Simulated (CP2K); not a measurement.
# CHBO2 (SMILES O=C1BO1): GFN1-xTB

What is the energy difference between two shapes of CHBO2 at GFN1-xTB? 

The results are computed with CP2K 2026.2.

5 further runs of the same task are left out: 1 that didn't finish, 4 set aside as unsound or not needed.

## Step 1: Starting point

The species is CHBO2 (5 atoms), meant as a singlet with charge 0. SMILES: `O=C1BO1`. The coordinates come from a GFN2-xTB relaxation.

Bond lengths: O1–C2 1.183 Å, C2–B3 1.475 Å, C2–O4 1.392 Å, B3–O4 1.371 Å, B3–H5 1.151 Å. Angles: O1–C2–B3 169.9°, O1–C2–O4 133.0°, B3–C2–O4 57.0°, C2–B3–O4 58.4°, C2–O4–B3 64.5°, C2–B3–H5 166.5°, O4–B3–H5 135.1°.

## Step 2: The energy at GFN1-xTB

Contents of molecule.xyz:

```xyz
5

O     -0.711480    -1.098210     1.415380
C     -0.275890    -0.420350     0.549780
B      0.185490     0.623110    -0.384310
O      0.358340    -0.709310    -0.654640
H      0.443550     1.604760    -0.926200
```

Contents of gas.inp:

```
&GLOBAL
  PROJECT gas
  RUN_TYPE ENERGY
  PRINT_LEVEL MEDIUM
&END GLOBAL

&FORCE_EVAL
  METHOD QUICKSTEP
  &DFT
    &QS
      METHOD XTB
      EPS_DEFAULT 1.0E-10
      &XTB
        GFN_TYPE 1
        CHECK_ATOMIC_CHARGES F
      &END XTB
    &END QS
    ! cluster boundary conditions
    &POISSON
      PERIODIC NONE
      POISSON_SOLVER ANALYTIC
    &END POISSON
    &SCF
      SCF_GUESS ATOMIC
      EPS_SCF 1.0E-07
      MAX_SCF 30
      &OT
        MINIMIZER DIIS
        PRECONDITIONER FULL_ALL
      &END OT
      &OUTER_SCF
        EPS_SCF 1.0E-07
        MAX_SCF 8
      &END OUTER_SCF
    &END SCF
    &PRINT
      &MOMENTS
        PERIODIC F
        REFERENCE COM
        MAX_MOMENT 1
      &END MOMENTS
      &MO_CUBES
        NLUMO 5
        NHOMO -1
        WRITE_CUBE F
      &END MO_CUBES
      &HIRSHFELD OFF
      &END HIRSHFELD
    &END PRINT
  &END DFT
  &SUBSYS
    ! vacuum box
    &CELL
      ABC 13.2 14.7 14.3
      PERIODIC NONE
    &END CELL
    &TOPOLOGY
      COORD_FILE_NAME molecule.xyz
      COORD_FILE_FORMAT XYZ
      &CENTER_COORDINATES
      &END CENTER_COORDINATES
    &END TOPOLOGY
  &END SUBSYS
&END FORCE_EVAL
```

Run with:

```
$ OMP_NUM_THREADS=1 cp2k.psmp gas.inp > gas.out
```

Log:

```text
CP2K| version string:                                       CP2K version 2026.2
[...]
 GLOBAL| Method name                                                        CP2K
[...]
 GLOBAL| Run type                                                         ENERGY
[...]
                             - Atoms:                                          5
[...]
                             - Spherical basis functions:                     18
[...]
 Number of electrons:                                                         20
[...]
     1 OT DIIS     0.15E+00    0.0     0.32398212       -13.0426455952 -1.30E+01
[...]
    14 OT DIIS     0.15E+00    0.0     0.00000008       -13.4086223468 -8.46E-13
  *** SCF run converged in    14 steps ***
[...]
 TB_DIPOLE| Moment [Debye]          0.43214370       3.66670701      -0.99449489
 TB_DIPOLE| Derivative [a.u.]       0.00000000       0.00000000       0.00000000
[...]
 ENERGY| Total FORCE_EVAL ( QS ) energy [hartree]            -13.408622346826840
[...]
```

It took 1.4 s on 1 thread of Intel Xeon Platinum 8488C (Sapphire Rapids), shared host; peak memory 0.19 GiB.

## Step 3: The distorted shape

Contents of molecule.xyz:

```xyz
5

O     -0.715148    -1.098585     1.355433
C     -0.284429    -0.436320     0.560482
B      0.183130     0.641987    -0.368704
O      0.334945    -0.719602    -0.636002
H      0.455370     1.616100    -0.955017
```

Contents of calc.inp:

```
&force_eval
  method QUICKSTEP
  &dft
    &qs
      method XTB
      eps_default 1.0E-10
      &xtb
        gfn_type 1
        check_atomic_charges F
      &end xtb
    &end qs
    &poisson
      periodic NONE
      poisson_solver ANALYTIC
    &end poisson
    &scf
      scf_guess ATOMIC
      eps_scf 1.0E-07
      max_scf 30
      &ot
        minimizer DIIS
        preconditioner FULL_ALL
      &end ot
      &outer_scf
        eps_scf 1.0E-07
        max_scf 8
      &end outer_scf
    &end scf
    &print
      &moments
        periodic F
        reference COM
        max_moment 1
      &end moments
      &mo_cubes
        nlumo 5
        nhomo -1
        write_cube F
      &end mo_cubes
      &hirshfeld OFF
      &end hirshfeld
    &end print
  &end dft
  &subsys
    &cell
      abc 13.2 14.7 14.3
      periodic NONE
    &end cell
    &topology
      coord_file_name molecule.xyz
      coord_file_format XYZ
      &center_coordinates
      &end center_coordinates
    &end topology
  &end subsys
&end force_eval

&global
  project_name calc
  run_type ENERGY
  print_level MEDIUM
&end global
```

Run with:

```
$ OMP_NUM_THREADS=1 cp2k.psmp -i calc.inp -o calc.out
```

Log:

```text
CP2K| version string:                                       CP2K version 2026.2
[...]
 GLOBAL| Method name                                                        CP2K
[...]
 GLOBAL| Run type                                                         ENERGY
[...]
                             - Atoms:                                          5
[...]
                             - Spherical basis functions:                     18
[...]
 Number of electrons:                                                         20
[...]
     1 OT DIIS     0.15E+00    0.0     0.31169855       -13.0636713029 -1.31E+01
[...]
    28 OT DIIS     0.15E+00    0.0     0.00000004       -13.4008153782 -1.10E-13
  *** SCF run converged in    28 steps ***
[...]
 TB_DIPOLE| Moment [Debye]          0.32207059       3.53381099      -0.57793981
 TB_DIPOLE| Derivative [a.u.]       0.00000000       0.00000000       0.00000000
[...]
 ENERGY| Total FORCE_EVAL ( QS ) energy [hartree]            -13.400815378219422
[...]
```

It took 1.2 s on 1 thread of Intel Xeon Platinum 8488C (Sapphire Rapids), shared host; peak memory 0.19 GiB.

## Step 4: Results

Level: GFN1-xTB.

```
                                                  quantity         value
                                 first shape: total energy  -13.40862 Eh
    first shape: dipole moment (from atomic charges alone)        3.82 D
                                  first shape: HOMO energy     -12.19 eV
                            first shape: dispersion energy  -2.33 kJ/mol
                             distorted shape: total energy  -13.40082 Eh
distorted shape: dipole moment (from atomic charges alone)        3.60 D
                              distorted shape: HOMO energy     -11.96 eV
                        distorted shape: dispersion energy  -2.33 kJ/mol
                    energy change with the atoms displaced      0.212 eV
```

**Reading.** With the atoms displaced the energy rises by 0.21 eV (20.5 kJ/mol). The first shape isn't relaxed at this level, so the change isn't measured from a minimum. The dipole (first shape) comes from point charges on the atoms alone, without atomic dipoles, so it is partial. The dipole (distorted shape) comes from point charges on the atoms alone, without atomic dipoles, so it is partial.
